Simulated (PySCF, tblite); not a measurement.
# C3H10AlAs: dynamics, then NMR shifts on frames, part 2 of 2

tblite 0.8.0 and PySCF 2.14.0. Atoms count from 0. The steps go on from the part before.

### Step 5. Nuclear shieldings: 625 fs, PBE0/pcSseg-1

Job settings and geometry (Å):

```
{"job": {"kind": "nmr", "xc": "PBE0", "basis": "pcSseg-1", "pop": false}, "charge": 0, "multiplicity": 1}
C     -2.451600    -0.045300     0.865300
C     -2.306100     0.416200    -0.372600
C     -1.891400     1.660700    -0.963600
Al    -0.260300     2.320500     0.292400
As     1.658300     0.142300    -0.133100
H     -2.928600    -0.981100     1.115100
H     -2.512800     0.692800     1.745800
H     -2.502700    -0.385600    -1.132300
H     -1.690000     1.621700    -2.024600
H     -2.669200     2.412700    -0.946100
H     -0.779400     2.054600     1.734400
H      0.958800     3.144500    -0.166500
H      1.095500     0.787900     1.139700
H      3.057900     0.368600     0.190200
H      1.858000    -1.129300     0.646900
```

Level: GIAO PBE0/pcSseg-1 NMR shielding, non-relativistic, gas phase.

Log:

```text
coarse grid: 53944 points
cycle   1  E = -2597.6811521616  dE = -7.036e-01  |g| = 7.806e-01  |ddm| = 3.386e+00
cycle   2  E = -2597.6661203047  dE =  1.503e-02  |g| = 6.735e-01  |ddm| = 9.115e-01
cycle   3  E = -2597.7374167047  dE = -7.130e-02  |g| = 1.272e-01  |ddm| = 6.322e-01
cycle   4  E = -2597.7410494769  dE = -3.633e-03  |g| = 5.489e-02  |ddm| = 1.560e-01
cycle   5  E = -2597.7417330749  dE = -6.836e-04  |g| = 1.247e-02  |ddm| = 5.206e-02
cycle   6  E = -2597.7417744347  dE = -4.136e-05  |g| = 2.091e-03  |ddm| = 1.256e-02
cycle   7  E = -2597.7417752454  dE = -8.107e-07  |g| = 5.617e-04  |ddm| = 2.366e-03
final grid: 112312 points
cycle   8  E = -2597.7418139370  dE = -3.705e-08  |g| = 6.426e-04  |ddm| = 2.038e-03
cycle   9  E = -2597.7418139151  dE =  2.190e-08  |g| = 7.790e-04  |ddm| = 1.291e-03
cycle  10  E = -2597.7418140065  dE = -9.141e-08  |g| = 6.587e-05  |ddm| = 6.258e-04
cycle  11  E = -2597.7418140075  dE = -1.056e-09  |g| = 2.300e-05  |ddm| = 8.075e-05
cycle  12  E = -2597.7418140076  dE = -1.260e-10  |g| = 2.032e-06  |ddm| = 2.091e-05
converged SCF energy = -2597.7418140076

GIAO shielding tensors (ppm)
atom      isotropic    diamagn.    paramagn.     s11        s22        s33       span
  0 C       66.368     249.764    -183.397    -37.938     75.604    161.437    199.375
  1 C       37.085     257.637    -220.552    -83.917     30.160    165.012    248.930
  2 C      169.766     249.500     -79.734    150.011    171.682    187.605     37.594
  3 Al     367.435     793.787    -426.352    342.623    373.090    386.592     43.970
  4 As    1972.894    2879.572    -906.678   1767.164   2037.194   2114.325    347.161
  5 H       26.225      29.810      -3.584     24.000     26.065     28.610      4.610
  6 H       25.284      29.080      -3.795     22.044     24.434     29.375      7.331
  7 H       24.455      31.725      -7.270     21.418     24.830     27.117      5.699
  8 H       30.272      31.008      -0.735     27.475     28.320     35.023      7.548
  9 H       30.291      27.494       2.797     25.920     27.857     37.095     11.175
 10 H       25.986      29.915      -3.929     23.375     25.138     29.444      6.070
 11 H       26.657      28.236      -1.579     22.265     26.531     31.175      8.909
 12 H       29.007      30.861      -1.854     21.973     24.507     40.541     18.569
 13 H       29.901      30.457      -0.555     21.804     23.589     44.311     22.507
 14 H       28.905      30.858      -1.953     21.375     23.517     41.822     20.447
```

It took 19 s on 1 thread of Intel Xeon Platinum 8488C, shared host; peak memory 0.87 GiB.

Key values: δ C1 149.8, C0 120.6, C2 17.2, Al3 122.5, H7 7.26, H6 6.43 ppm.

### Step 6. Shielding tensors: 800 fs, PBE0/pcSseg-1

Job settings and geometry (Å):

```
{"job": {"kind": "nmr", "xc": "PBE0", "basis": "pcSseg-1", "pop": false}, "charge": 0, "multiplicity": 1}
C     -1.499000    -0.855000     1.778400
C     -1.940200    -0.627800     0.528000
C     -1.891200     0.756700    -0.102800
Al    -0.798700     2.287400     0.549000
As     1.421400     1.003100    -0.467400
H     -1.474600    -1.936100     2.173500
H     -1.083900    -0.153300     2.424900
H     -2.189900    -1.431900    -0.029200
H     -2.037000     0.688800    -1.213900
H     -2.748500     1.445200     0.155900
H      0.122400     2.697800     1.659800
H     -1.320600     3.486200    -0.217500
H      1.663100     0.851300     1.119200
H      2.063700     2.281800    -0.534600
H      2.995800     0.316000    -0.525700
```

Level: GIAO PBE0/pcSseg-1 NMR shielding, non-relativistic, gas phase.

Log:

```text
coarse grid: 53944 points
cycle   1  E = -2597.6566108155  dE = -7.437e-01  |g| = 7.703e-01  |ddm| = 3.365e+00
cycle   2  E = -2597.6426076823  dE =  1.400e-02  |g| = 6.538e-01  |ddm| = 9.000e-01
cycle   3  E = -2597.7075227932  dE = -6.492e-02  |g| = 1.426e-01  |ddm| = 6.610e-01
cycle   4  E = -2597.7124746496  dE = -4.952e-03  |g| = 5.229e-02  |ddm| = 1.767e-01
cycle   5  E = -2597.7130613927  dE = -5.867e-04  |g| = 1.489e-02  |ddm| = 4.951e-02
cycle   6  E = -2597.7131197913  dE = -5.840e-05  |g| = 3.330e-03  |ddm| = 1.431e-02
cycle   7  E = -2597.7131223137  dE = -2.522e-06  |g| = 8.206e-04  |ddm| = 3.251e-03
final grid: 112312 points
cycle   8  E = -2597.7131818532  dE =  8.721e-09  |g| = 9.541e-04  |ddm| = 2.154e-03
cycle   9  E = -2597.7131817219  dE =  1.314e-07  |g| = 1.229e-03  |ddm| = 1.967e-03
cycle  10  E = -2597.7131820791  dE = -3.573e-07  |g| = 1.477e-04  |ddm| = 1.061e-03
cycle  11  E = -2597.7131820848  dE = -5.619e-09  |g| = 3.023e-05  |ddm| = 1.442e-04
cycle  12  E = -2597.7131820850  dE = -2.083e-10  |g| = 4.159e-06  |ddm| = 2.679e-05
converged SCF energy = -2597.7131820850

GIAO shielding tensors (ppm)
atom      isotropic    diamagn.    paramagn.     s11        s22        s33       span
  0 C       58.013     257.580    -199.567    -60.493     81.539    152.994    213.487
  1 C       39.908     253.840    -213.932    -90.896     42.056    168.565    259.460
  2 C      143.468     248.467    -104.999    106.963    137.220    186.220     79.257
  3 Al     316.322     796.285    -479.962    252.111    296.948    399.907    147.796
  4 As    1912.141    2878.845    -966.704   1704.320   1973.543   2058.561    354.241
  5 H       25.263      28.390      -3.127     22.371     24.287     29.129      6.758
  6 H       26.436      33.947      -7.511     21.823     27.447     30.037      8.214
  7 H       26.064      33.438      -7.374     22.709     26.466     29.019      6.311
  8 H       28.624      29.425      -0.802     26.531     27.268     32.072      5.542
  9 H       29.258      26.680       2.578     25.740     27.451     34.582      8.842
 10 H       26.341      29.991      -3.650     22.287     26.599     30.137      7.850
 11 H       27.186      29.805      -2.619     24.441     25.183     31.936      7.495
 12 H       26.714      29.355      -2.641     20.096     23.305     36.740     16.645
 13 H       30.411      31.004      -0.593     21.994     24.532     44.709     22.715
 14 H       25.455      25.362       0.092     19.856     21.034     35.474     15.619
```

Wall time 20 s (1 thread of Intel Xeon Platinum 8488C, shared host); peak memory 0.76 GiB.

In short: δ C1 147.0, C0 128.9, C2 43.5, Al3 173.6, H5 6.45, H14 6.26 ppm.

### Step 7. Shielding tensors: 1000 fs, PBE0/pcSseg-1

Job settings and geometry (Å):

```
{"job": {"kind": "nmr", "xc": "PBE0", "basis": "pcSseg-1", "pop": false}, "charge": 0, "multiplicity": 1}
C     -1.226000    -0.968100     2.155600
C     -0.752700    -0.259800     1.132100
C     -1.621600     0.576900     0.290100
Al    -1.250700     2.572900    -0.225400
As     2.287500     1.611600    -0.429900
H     -0.610800    -1.720900     2.608800
H     -2.388600    -1.021900     2.195500
H      0.349600    -0.152900     1.037000
H     -1.944000     0.220200    -0.610900
H     -2.584900     0.565400     0.863700
H     -0.781900     3.459000     0.939400
H     -1.942800     3.220300    -1.358100
H      2.389200     3.166100    -0.201100
H      3.502300     1.786500     0.535300
H      1.508300     1.649700     0.959600
```

Level: GIAO PBE0/pcSseg-1 NMR shielding, non-relativistic, gas phase.

Log:

```text
coarse grid: 53944 points
cycle   1  E = -2597.6628230885  dE = -8.564e-01  |g| = 7.760e-01  |ddm| = 3.293e+00
cycle   2  E = -2597.6482451819  dE =  1.458e-02  |g| = 6.629e-01  |ddm| = 9.032e-01
cycle   3  E = -2597.7194154079  dE = -7.117e-02  |g| = 1.271e-01  |ddm| = 6.431e-01
cycle   4  E = -2597.7232624078  dE = -3.847e-03  |g| = 4.659e-02  |ddm| = 1.509e-01
cycle   5  E = -2597.7237334904  dE = -4.711e-04  |g| = 1.393e-02  |ddm| = 4.400e-02
cycle   6  E = -2597.7237848517  dE = -5.136e-05  |g| = 2.156e-03  |ddm| = 1.290e-02
cycle   7  E = -2597.7237857958  dE = -9.441e-07  |g| = 5.911e-04  |ddm| = 2.148e-03
final grid: 112312 points
cycle   8  E = -2597.7237619662  dE = -1.480e-08  |g| = 6.803e-04  |ddm| = 1.666e-03
cycle   9  E = -2597.7237619181  dE =  4.809e-08  |g| = 8.292e-04  |ddm| = 1.246e-03
cycle  10  E = -2597.7237620714  dE = -1.533e-07  |g| = 6.899e-05  |ddm| = 6.703e-04
cycle  11  E = -2597.7237620726  dE = -1.172e-09  |g| = 1.798e-05  |ddm| = 6.590e-05
cycle  12  E = -2597.7237620726  dE = -7.913e-11  |g| = 2.281e-06  |ddm| = 1.692e-05
converged SCF energy = -2597.7237620726

GIAO shielding tensors (ppm)
atom      isotropic    diamagn.    paramagn.     s11        s22        s33       span
  0 C       57.158     257.147    -199.989    -56.312     93.081    134.706    191.018
  1 C       32.663     254.755    -222.092    -95.209     37.839    155.359    250.568
  2 C      157.746     248.151     -90.404    122.021    158.943    192.275     70.254
  3 Al     254.880     794.298    -539.418    172.119    211.169    381.354    209.235
  4 As    2086.085    2875.569    -789.484   1876.315   2109.374   2272.566    396.250
  5 H       26.159      31.334      -5.175     22.416     25.230     30.831      8.415
  6 H       24.911      29.070      -4.159     21.826     23.962     28.944      7.118
  7 H       24.625      33.764      -9.139     21.212     21.949     30.714      9.502
  8 H       30.901      33.319      -2.418     27.313     29.831     35.558      8.244
  9 H       29.920      30.058      -0.138     25.824     29.884     34.053      8.229
 10 H       26.116      28.906      -2.790     22.837     26.210     29.301      6.464
 11 H       26.495      29.274      -2.779     23.484     25.282     30.721      7.237
 12 H       28.771      26.627       2.144     21.753     23.565     40.994     19.241
 13 H       28.339      26.466       1.873     21.703     22.630     40.685     18.982
 14 H       28.228      29.053      -0.824     21.528     23.044     40.113     18.585
```

Wall time 19 s (1 thread of Intel Xeon Platinum 8488C, shared host); peak memory 0.87 GiB.

Key values: δ C1 154.3, C0 129.8, C2 29.2, Al3 235.1, H7 7.09, H6 6.81 ppm.

### Step 8. Side by side: NMR shifts

Shifts (ppm) of some atoms, chosen among heavy atoms and hydrogens apart, with basis size and wall time:

```csv
frame,C1,C0,C2,H14,H13,Al3,As4,functions,time
250 fs,156.4,109.4,30.4,3.45,2.14,95.6,65,166,19 s
425 fs,161.5,125.2,36.6,2.46,4.86,155.1,72,166,19 s
625 fs,149.8,120.6,17.2,2.81,1.82,122.5,16,166,19 s
800 fs,147.0,128.9,43.5,6.26,1.31,173.6,77,166,20 s
1000 fs,154.3,129.8,29.2,3.49,3.38,235.1,-97,166,19 s
```

### Step 9. Outcome

What follows sums up all 2 parts.

| quantity | value |
| --- | --- |
| thermostat | 600 K |
| mean temperature, second half | 669 K |
| mean potential energy above the minimum | 1.20 eV |
| 13C shifts against TMS (PBE0/pcSseg-1, 250 fs) | 156.4, 109.4, 30.4 ppm |
| 1H shifts against TMS (PBE0/pcSseg-1, 250 fs) | 7.21, 6.62, 6.16, 4.92, 4.22, 3.55, 3.45, 2.54, 2.16, 2.14 ppm |
| 27Al shifts against AlH4- (PBE0/pcSseg-1, 250 fs) | 95.6 ppm |
| 75As shifts against AsH3 (PBE0/pcSseg-1, 250 fs) | 65 ppm |
| range of the shift of As4 | -97 to 77 ppm |

In the second half the potential energy averages 1.20 eV above the minimum; equipartition over 39 harmonic modes at 600 K would give 1.01 eV. With 15 atoms the temperature swings widely (328 to 1138 K). Bonds broke or formed during the run. Shifts at one fixed geometry are not the observed spectrum, which averages over the motion. In the first frame run (250 fs): The widest tensor belongs to C1: span 255 ppm, with a paramagnetic part of -226 ppm. Across the 5 runs the shift of As4 moves most, between -97 (1000 fs) and 77 ppm (800 fs). Spin-orbit coupling is left out, which matters for shieldings and couplings at and beside the heavy atoms.
